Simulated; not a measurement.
# Cl2H4OSi2: ladder of methods at one geometry, by script

How do the methods compare on Cl2H4OSi2, in result and in cost? Aim: a ladder of methods at one geometry, for Cl2H4OSi2, run from a script. SMILES: Cl[SiH2]O[SiH2]Cl.

Program: an electronic-structure code, driven from Python. The levels of theory stand in the script. These are calculated values, not measurements.

**1. The structure**

Bond lengths: Cl1–Si2 2.039 Å, Si2–O3 1.664 Å, O3–Si4 1.622 Å, Si4–Cl5 2.047 Å, Si2–H6 1.491 Å, Si2–H7 1.519 Å, Si4–H8 1.442 Å, Si4–H9 1.515 Å. Angles: Cl1–Si2–O3 106.5°, Cl1–Si2–H6 109.0°, Cl1–Si2–H7 108.8°, O3–Si2–H6 109.9°, O3–Si2–H7 110.2°, H6–Si2–H7 112.2°, Si2–O3–Si4 136.6°, O3–Si4–Cl5 105.9°, O3–Si4–H8 114.9°, O3–Si4–H9 108.7°, Cl5–Si4–H8 108.2°, Cl5–Si4–H9 106.3°, H8–Si4–H9 112.3°.

No structure file is read: the coordinates are typed or built in the script.

**2. Script**

File cl2h4osi2.py:

```python
# -*- coding: utf-8 -*-
"""One geometry of Cl2H4OSi2, method by method."""

from pathlib import Path

import dft as az
import numpy as np


def main():
    geometry_ang = [
        ("Cl", (-2.1445, 0.1793, 2.3865)),
        ("Si", (-1.1495, 0.7243, 0.6921)),
        ("O", (0.055, -0.4015, 0.4687)),
        ("Si", (1.0572, -0.8323, -0.7314)),
        ("Cl", (2.4727, 0.6432, -0.8373)),
        ("H", (-2.0955, 0.691, -0.4593)),
        ("H", (-0.5466, 2.1026, 0.8994)),
        ("H", (0.4361, -0.9539, -2.0271)),
        ("H", (1.789, -2.0949, -0.3227)),
    ]
    molecule = az.Crystal.molecule()
    for symbol, xyz in geometry_ang:
        molecule = molecule.atom(symbol, xyz)

    base = molecule.calculation().basis(gaussian="def2-SVP")

    print("functional    E (Ha)        dipole (D)   HOMO (eV)  LUMO (eV)")
    for name in ["lc_wpbe", "hse06", "r2scan0", "hf"]:
        report = base.functional(name).forces().orbitals().run(threads=1, runs_dir="runs").report
        lines = Path(report["orbitals_path"]).read_text().splitlines()
        field_of = lambda key: [line.split("=")[1].strip() for line in lines if line.startswith(key)]
        orbitals = [(27.211386 * float(e), s, float(n)) for e, s, n in zip(field_of("Ene="), field_of("Spin="), field_of("Occup="))]
        homo = max(e for e, _, n in orbitals if n > 0.5)
        lumo = min(e for e, _, n in orbitals if n < 0.5)
        dipole = 4.803205 * np.linalg.norm(report["charge_distribution"]["dipole_moment_e_ang"])
        print(f"{name:10s} {report['free_energy_ev'] / 27.211386246:14.6f} {dipole:9.3f} {homo:11.3f} {lumo:10.3f}")


if __name__ == "__main__":
    main()
```

**3. Running it**

Started as:

```
$ python cl2h4osi2.py
```

The log of the run:

```text
functional    E (Ha)        dipole (D)   HOMO (eV)  LUMO (eV)
lc_wpbe      -1576.175754     1.708     -11.685      2.501
hse06        -1575.995345     1.578      -8.471     -0.155
r2scan0      -1576.490974     1.654      -9.147      0.392
hf           -1573.716008     1.903     -12.233      3.741
```

Wall time 23 s (1 thread of Arm Neoverse V1, shared host); peak memory 0.32 GiB.

**4. The runs side by side**

One row for each of the 4 runs:

| run | functional | energy (eV) | SCF cycles | CPU time (s) |
| --- | --- | --- | --- | --- |
| 1 | lc_wpbe | -42889.9272 | 15 | 4.7 |
| 2 | hse06 | -42885.0181 | 16 | 5.8 |
| 3 | r2scan0 | -42898.5048 | 16 | 9.8 |
| 4 | hf | -42822.9941 | 11 | 2 |

Totals hang on method, basis and potentials, so only like runs compare.

The fields below are those of run 1.

**5. The molecule's orbitals and density**

Orbitals, density, ELF and potential are computed afterwards from the orbital file.

Frontier orbitals at LC-ωPBE/def2-SVP, with the share of their density that lies nearest to each atom:

| orbital | energy (eV) | lies on |
| --- | --- | --- |
| HOMO | -11.68 | Cl5 54 %; H9 19 %; H8 12 % |
| LUMO | 2.50 | O3 17 %; Si2 17 %; H6, H7, H8 about 12 % each |

ELF in a plane through or near 3 of the atoms.

Values, 10 rows by 14 columns:
```
0.00 0.00 0.00 0.00 0.00 0.00 0.00 0.00 0.00 0.00 0.00 0.00 0.00 0.00
0.00 0.00 0.00 0.00 0.00 0.00 0.00 0.00 0.00 0.00 0.01 0.00 0.00 0.00
0.00 0.00 0.01 0.58 0.73 0.10 0.00 0.00 0.00 0.33 0.63 0.51 0.09 0.00
0.00 0.00 0.44 1.00 1.00 0.44 0.20 0.56 0.05 0.61 0.84 0.89 0.50 0.02
0.00 0.00 0.33 0.98 0.94 0.16 0.78 0.72 0.49 0.74 0.42 0.83 0.64 0.05
0.00 0.00 0.01 0.16 0.48 0.16 0.54 0.79 0.20 0.14 0.42 0.48 0.21 0.00
0.00 0.00 0.31 0.83 0.48 0.81 0.20 0.04 0.80 1.00 0.54 0.01 0.00 0.00
0.00 0.00 0.35 0.87 0.26 0.85 0.66 0.01 0.98 1.00 0.97 0.10 0.00 0.00
0.00 0.00 0.04 0.43 0.62 0.62 0.29 0.00 0.42 0.79 0.21 0.00 0.00 0.00
0.00 0.00 0.00 0.01 0.04 0.03 0.00 0.00 0.00 0.00 0.00 0.00 0.00 0.00
```
The map spans 11.0 Å across and 8.6 Å up, centred on the molecule. Atoms in the plane (x, y in Å): O3 (0.0, 0.4), Cl5 (-2.1, -1.7), H7 (1.7, -1.6).

On the surface of density 0.002 e/bohr³ the electrostatic potential runs from -0.53 V near O3 to 1.84 V near H8.

**6. Summary of results**

| quantity | value |
| --- | --- |
| runs compared | 4 |
| HOMO-LUMO gap of the mean field (LC-ωPBE/def2-SVP) | 14.19 eV |

In words: In CPU time, run 3 (r2scan0) cost about 4.8 times as much as run 4 (hf). Caveats:
- The geometry is a force-field or estimated start, not a minimum of this method, and the basis set is short of its limit. A lower total doesn't mark the better method: functionals have no common bound, and MP2 and coupled cluster aren't variational.
- Levels such as HOMO and LUMO are orbital energies: with these approximate functionals they aren't the ionisation energy and electron affinity, and their gap isn't the fundamental gap.
- hse06 follows the composition of plane-wave codes, whose totals differ by tens of mHa, up to about 0.1 Ha, from the form usual in Gaussian-basis programs (wpbeh).
